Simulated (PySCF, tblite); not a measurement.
**C₄H₆BF₃O₂: geometry, infrared bands and NMR shifts**

Wanted: the infrared bands and NMR shifts of C₄H₆BF₃O₂ (`FC(F)(F)C1COBOC1`), by calculation.

Programs: tblite 0.8.0 and PySCF 2.14.0, with density-fitted response routines of our own. Each step states its level of theory. These are calculated values for one molecule in the gas phase, unless marked as measured. Atoms count from 0, in the outputs and in this text.

### Step 1. The molecule as given

16 atoms, charge 0, multiplicity 1; geometry from: force field or distance geometry start.

Bonds of the start (Å): F0–C1 1.39, C1–F2 1.36, C1–F3 1.39, C1–C4 1.54, C4–C5 1.55, C5–O6 1.42, O6–B7 1.48, B7–O8 1.48, O8–C9 1.43, C9–C4 1.55, C4–H10 1.12, C5–H11 1.11, C5–H12 1.13, B7–H13 1.17, C9–H14 1.12, C9–H15 1.11.

### Step 2. Optimising the geometry with GFN2-xTB

The job: settings as JSON, then the geometry in Å.

```
{"job": {"kind": "relax", "xc": "GFN2-xTB", "basis": "xTB"}, "charge": 0, "multiplicity": 1}
F     -2.417200    -1.396100     0.191300
C     -1.864000    -0.127300     0.135700
F     -2.621100     0.660500    -0.679700
F     -1.864400     0.417300     1.410900
C     -0.425200    -0.223900    -0.394800
C      0.235400     1.179000    -0.505700
O      1.578600     1.104400    -0.967000
B      2.313500     0.198900    -0.057000
O      1.810400    -1.191400     0.012000
C      0.466300    -1.137000     0.486400
H     -0.469600    -0.662900    -1.425700
H     -0.337100     1.792600    -1.225900
H      0.191600     1.715900     0.485300
H      2.893500     0.644700     0.860600
H      0.444000    -0.798900     1.550300
H      0.057800    -2.166700     0.471000
```

Run with:

```console
$ OMP_NUM_THREADS=1 python probes_run.py task.json out
```

One launch serves the whole session: the jobs run in the order shown.

What it wrote:

```text
step      E/eV     max force
  0    -958.58827    2.548
  1    -958.93625    1.558
  2    -959.13817    1.230
  3    -959.19358    1.050
  4    -959.30389    1.236
  5    -959.40422    1.393
  6    -959.63499    1.532
  7    -959.78176    1.594
  8    -959.94136    1.305
  9    -960.19830    0.900
 10    -960.26366    0.832
 11    -960.34822    0.582
 12    -960.37970    0.496
 13    -960.39524    0.318
 14    -960.40654    0.289
 15    -960.42643    0.299
 16    -960.44154    0.283
 17    -960.45403    0.293
 18    -960.46133    0.270
 19    -960.46713    0.188
 20    -960.47144    0.175
 21    -960.47493    0.144
 22    -960.47785    0.123
 23    -960.48043    0.134
 24    -960.48284    0.131
 25    -960.48502    0.122
 26    -960.48683    0.118
 27    -960.48845    0.098
 28    -960.49018    0.108
 29    -960.49212    0.120
 30    -960.49413    0.127
 31    -960.49626    0.128
 32    -960.49900    0.168
 33    -960.50310    0.277
 34    -960.50848    0.316
 35    -960.51323    0.226
 36    -960.51616    0.122
 37    -960.51837    0.142
 38    -960.52088    0.206
 39    -960.52376    0.249
 40    -960.52651    0.224
 41    -960.52883    0.169
 42    -960.53100    0.144
 43    -960.53286    0.173
 44    -960.53398    0.068
 45    -960.53441    0.038
 46    -960.53453    0.030
 47    -960.53458    0.022
 48    -960.53464    0.015
 49    -960.53467    0.013
 50    -960.53469    0.012
 51    -960.53470    0.009
```

Step by step: (not every step is listed)

| step | energy from step 0 (eV) | largest force (eV/Å) |
| --- | --- | --- |
| 0 | 0.0000 | 2.5478 |
| 1 | -0.3480 | 1.5576 |
| 2 | -0.5499 | 1.2301 |
| 3 | -0.6053 | 1.0497 |
| 4 | -0.7156 | 1.2358 |
| 5 | -0.8160 | 1.3928 |
| 6 | -1.0467 | 1.5322 |
| 7 | -1.1935 | 1.5939 |
| 8 | -1.3531 | 1.3054 |
| 11 | -1.7600 | 0.5821 |
| 14 | -1.8183 | 0.2894 |
| 17 | -1.8658 | 0.2934 |
| 20 | -1.8832 | 0.1751 |
| 23 | -1.8922 | 0.1338 |
| 26 | -1.8986 | 0.1179 |
| 29 | -1.9039 | 0.1196 |
| 32 | -1.9107 | 0.1682 |
| 35 | -1.9250 | 0.2262 |
| 38 | -1.9326 | 0.2065 |
| 41 | -1.9406 | 0.1685 |
| 44 | -1.9457 | 0.0677 |
| 46 | -1.9463 | 0.0300 |
| 47 | -1.9463 | 0.0219 |
| 48 | -1.9464 | 0.0154 |
| 49 | -1.9464 | 0.0127 |
| 50 | -1.9464 | 0.0116 |
| 51 | -1.9464 | 0.0094 |

Distances of close pairs at the start and the end, largest changes first:

| bond | before (Å) | after (Å) | change (Å) |
| --- | --- | --- | --- |
| B7–O8 | 1.480 | 1.352 | -0.128 |
| O6–B7 | 1.479 | 1.352 | -0.127 |
| C1–F3 | 1.387 | 1.341 | -0.046 |
| F0–C1 | 1.385 | 1.341 | -0.045 |
| C5–H12 | 1.128 | 1.098 | -0.030 |
| C4–H10 | 1.121 | 1.096 | -0.026 |
| C1–F2 | 1.363 | 1.341 | -0.023 |
| O8–C9 | 1.426 | 1.406 | -0.020 |

The next job starts from the end point, and lists it.

### Step 3. Infrared spectrum with GFN2-xTB

The job: settings as JSON, then the geometry in Å.

```
{"job": {"kind": "ir", "xc": "GFN2-xTB", "basis": "xTB"}, "charge": 0, "multiplicity": 1}
F     -2.391486    -1.431396    -0.027405
C     -1.872532    -0.195461    -0.001164
F     -2.587058     0.536667    -0.867775
F     -2.131008     0.299419     1.218188
C     -0.392347    -0.189601    -0.331911
C      0.171007     1.240406    -0.307692
O      1.564211     1.237796    -0.497464
B      2.300443     0.167592    -0.123050
O      1.781721    -0.947327     0.438503
C      0.398386    -1.046104     0.670129
H     -0.271478    -0.607626    -1.337628
H     -0.270622     1.841628    -1.110046
H     -0.060540     1.714321     0.655532
H      3.451226     0.205994    -0.300751
H      0.180275    -0.715239     1.694285
H      0.122203    -2.102125     0.575887
```

What it wrote:

```text
mode    cm-1     km/mol
  1      58.2      0.01
  2     112.3      7.34
  3     148.8      6.22
  4     167.3      1.09
  5     253.3      0.56
  6     308.3      7.82
  7     359.0      4.68
  8     400.0     18.38
  9     434.8     10.87
 10     457.6      8.29
 11     509.8      1.88
 12     520.9      1.56
 13     608.9     14.28
 14     706.1     30.39
 15     774.9     78.96
 16     880.4     54.33
 17     918.1      0.02
 18     928.4      0.33
 19     931.0     15.07
 20     942.1     15.05
 21    1048.6    240.66
 22    1059.0    207.88
 23    1091.5      8.52
 24    1115.7     18.22
 25    1116.0     50.88
 26    1172.6    263.41
 27    1187.4     13.47
 28    1189.2      2.85
 29    1219.7    435.43
 30    1243.3     19.61
 31    1265.4     72.17
 32    1287.4      3.18
 33    1340.2    141.32
 34    1345.1     15.84
 35    1467.6      8.33
 36    1476.0      2.70
 37    2699.5    110.22
 38    2904.2      0.21
 39    2907.1     40.30
 40    2942.9     11.58
 41    2943.1     29.15
 42    2952.5     18.15
```

The strongest bands and the atoms that carry them (share of the mass-weighted mode):

| cm⁻¹ | km/mol | atoms |
| --- | --- | --- |
| 775 | 79.0 | H13 68 %, B7 29 % |
| 1049 | 240.7 | C1 53 % |
| 1059 | 207.9 | C1 46 %, H13 13 % |
| 1173 | 263.4 | C1 28 %, H10 16 %, O6 14 %, O8 13 % |
| 1220 | 435.4 | B7 42 % |
| 1265 | 72.2 | H10 34 %, C4 22 %, C1 15 %, H15 11 % |
| 1340 | 141.3 | H12 18 %, H14 17 %, B7 14 %, H11 13 % |
| 2700 | 110.2 | H13 92 % |

### Step 4. NMR shieldings: PBE0/pcSseg-1

Same as in step 3 but for these lines:

```diff
@@ -1,2 +1,2 @@
-{"job": {"kind": "ir", "xc": "GFN2-xTB", "basis": "xTB"}, "charge": 0, "multiplicity": 1}
+{"job": {"kind": "nmr", "xc": "PBE0", "basis": "pcSseg-1"}, "charge": 0, "multiplicity": 1}
 F     -2.391486    -1.431396    -0.027405
```

Level: GIAO PBE0/pcSseg-1 NMR shielding, non-relativistic, gas phase.

What it wrote:

```text
coarse grid: 14584 points
cycle   1  E = -629.9391358093  dE =  1.770e+00  |g| = 1.128e+00  |ddm| = 3.533e+00
cycle   2  E = -629.6811522667  dE =  2.580e-01  |g| = 1.712e+00  |ddm| = 1.673e+00
cycle   3  E = -630.1542094756  dE = -4.731e-01  |g| = 7.842e-02  |ddm| = 1.088e+00
cycle   4  E = -630.1551249622  dE = -9.155e-04  |g| = 4.221e-02  |ddm| = 8.139e-02
cycle   5  E = -630.1555094211  dE = -3.845e-04  |g| = 8.424e-03  |ddm| = 3.642e-02
cycle   6  E = -630.1555228677  dE = -1.345e-05  |g| = 1.548e-03  |ddm| = 6.657e-03
cycle   7  E = -630.1555232068  dE = -3.391e-07  |g| = 4.954e-04  |ddm| = 1.023e-03
final grid: 145504 points
cycle   8  E = -630.2523020883  dE = -5.722e-05  |g| = 1.238e-02  |ddm| = 3.179e-02
cycle   9  E = -630.2522729622  dE =  2.913e-05  |g| = 1.815e-02  |ddm| = 1.815e-02
cycle  10  E = -630.2523300654  dE = -5.710e-05  |g| = 9.104e-04  |ddm| = 1.088e-02
cycle  11  E = -630.2523302401  dE = -1.747e-07  |g| = 2.893e-04  |ddm| = 9.980e-04
cycle  12  E = -630.2523302560  dE = -1.589e-08  |g| = 9.065e-05  |ddm| = 2.529e-04
cycle  13  E = -630.2523302574  dE = -1.339e-09  |g| = 3.803e-05  |ddm| = 7.960e-05
cycle  14  E = -630.2523302576  dE = -2.410e-10  |g| = 9.634e-06  |ddm| = 2.826e-05
converged SCF energy = -630.2523302576

GIAO shielding tensors (ppm)
atom      isotropic    diamagn.    paramagn.     s11        s22        s33       span
  0 F      255.427     472.813    -217.386    164.300    260.013    341.969    177.669
  1 C       52.811     242.293    -189.482     49.175     52.358     56.901      7.726
  2 F      255.444     472.854    -217.410    164.307    260.057    341.968    177.660
  3 F      267.451     474.740    -207.289    181.789    279.295    341.267    159.478
  4 C      141.750     257.495    -115.745    131.004    131.819    162.426     31.422
  5 C      123.894     245.820    -121.926    105.652    109.893    156.138     50.486
  6 O      217.287     392.183    -174.896     82.969    221.093    347.800    264.831
  7 B       77.563     196.941    -119.378     62.740     71.654     98.297     35.557
  8 O      217.286     392.179    -174.893     82.930    221.127    347.801    264.871
  9 C      123.885     245.813    -121.928    105.655    109.871    156.127     50.472
 10 H       29.099      33.059      -3.960     26.614     27.861     32.822      6.207
 11 H       27.210      29.442      -2.232     21.880     28.508     31.243      9.363
 12 H       27.461      30.526      -3.065     22.627     28.215     31.542      8.915
 13 H       27.769      29.153      -1.383     24.370     26.778     32.160      7.790
 14 H       27.461      30.512      -3.052     22.623     28.216     31.542      8.919
 15 H       27.210      29.418      -2.208     21.879     28.506     31.244      9.365
```

It took 53 s on 1 thread of Arm Neoverse N1, shared host; peak memory 0.87 GiB.

The references, computed at this level on geometries of the same kind, shield at (ppm): ¹H TMS 31.72, ¹³C TMS 186.9, ¹⁹F CFCl3 170.9, ¹⁷O H2O 336.1, ¹¹B BF3·OEt2 100.1. Their shielding less the atom's gives the shift. The references are single molecules in the gas phase, so shifts against H2O, NH3, PH3, H3PO4 or CFCl3 are not on the usual liquid scales and can be off by tens of ppm. Atoms listed in one row are averaged.

| atoms | environment | σ (ppm) | δ (ppm) | δ scaled to CDCl3 |
| --- | --- | --- | --- | --- |
| C1 | CF3 carbon | 52.8 | 134.1 | 129.0 |
| C5, C9 | sp3 CH2 bonded to O | 123.9 | 63.0 | 59.6 |
| C4 | sp3 CH in a ring | 141.8 | 45.2 | 42.2 |
| H11, H15 | hydrogen on an sp3 CH2 bonded to O | 27.21 | 4.51 | 4.35 |
| H12, H14 | hydrogen on an sp3 CH2 bonded to O | 27.46 | 4.26 | 4.12 |
| H13 | hydrogen on a boron bonded to 2 O, in a 6-membered ring | 27.77 | 3.95 | – |
| H10 | hydrogen on an sp3 CH in a ring | 29.10 | 2.62 | 2.57 |
| F0, F2, F3 | fluorine of a CF3 group | 259.4 | -88.5 | – |
| O6, O8 | oxygen bonded to C, B, in a 6-membered ring | 217.3 | 118.8 | – |
| B7 | boron bonded to 2 O, H, in a 6-membered ring | 77.6 | 22.5 | – |

The scaled column applies a straight-line fit of computed shieldings to shifts measured in CDCl3, and one for carbons that bear F (root-mean-square error 0.16 ppm for H, 1.9 ppm for C).

The run also stored atomic charges by several schemes (e):

| atoms | Mulliken | IAO | Hirshfeld | ESP fit |
| --- | --- | --- | --- | --- |
| F0, F2, F3 | -0.27 | -0.28 | -0.09 | -0.15 |
| C1 | 0.87 | 0.81 | 0.27 | 0.34 |
| C4 | -0.55 | -0.20 | -0.06 | -0.34 |
| C5, C9 | 0.16 | -0.06 | 0.01 | 0.38 |
| O6, O8 | -0.49 | -0.39 | -0.17 | -0.58 |
| B7 | 0.49 | 0.35 | 0.21 | 0.74 |

Mayer bond orders: F0–C1 1.00, C1–F2 1.00, C1–F3 0.99, C1–C4 0.99, C4–C5 0.99, C5–O6 0.88, O6–B7 1.16, B7–O8 1.16, O8–C9 0.88, C9–C4 0.99.

Ring of atoms C4, C5, O6, B7, O8, C9: NICS(0) -2.2, NICS(1) -1.8, NICS(1)zz 0.5 ppm (means of both faces; NICS(1) differs between them: -2.9 and -0.7).

### Step 5. Results

| quantity | value |
| --- | --- |
| strongest single infrared mode (GFN2-xTB) | 1220 cm⁻¹, 435 km/mol |
| zero-point energy (GFN2-xTB) | 67.8 kcal/mol |
| ¹³C shifts against TMS (PBE0/pcSseg-1, means over atoms taken as alike) | 134.1, 63.0, 45.2 ppm |
| ¹H shifts against TMS (PBE0/pcSseg-1, means over atoms taken as alike) | 4.51, 4.26, 3.95, 2.62 ppm |
| ¹⁹F shifts against CFCl3 (PBE0/pcSseg-1, means over atoms taken as alike) | -88.5 ppm |
| ¹⁷O shifts against H2O (PBE0/pcSseg-1, means over atoms taken as alike) | 118.8 ppm |
| ¹¹B shifts against BF3·OEt2 (PBE0/pcSseg-1) | 22.5 ppm |

Over 51 steps the energy fell by 1.946 eV; of the close pairs, B7–O8 changed most, 1.480 to 1.352 Å. No mode is imaginary among the 42: a minimum at this level. The strongest single mode, at 1220 cm⁻¹, is spread over many atoms; the largest shares are those of B7. GFN2-xTB is a fitted tight-binding method: band positions and strengths are rough. Its intensities can rank the bands wrongly. At PBE0/pcSseg-1: Shielding is most anisotropic at O6, O8 (span 265 ppm, paramagnetic term -175 ppm).
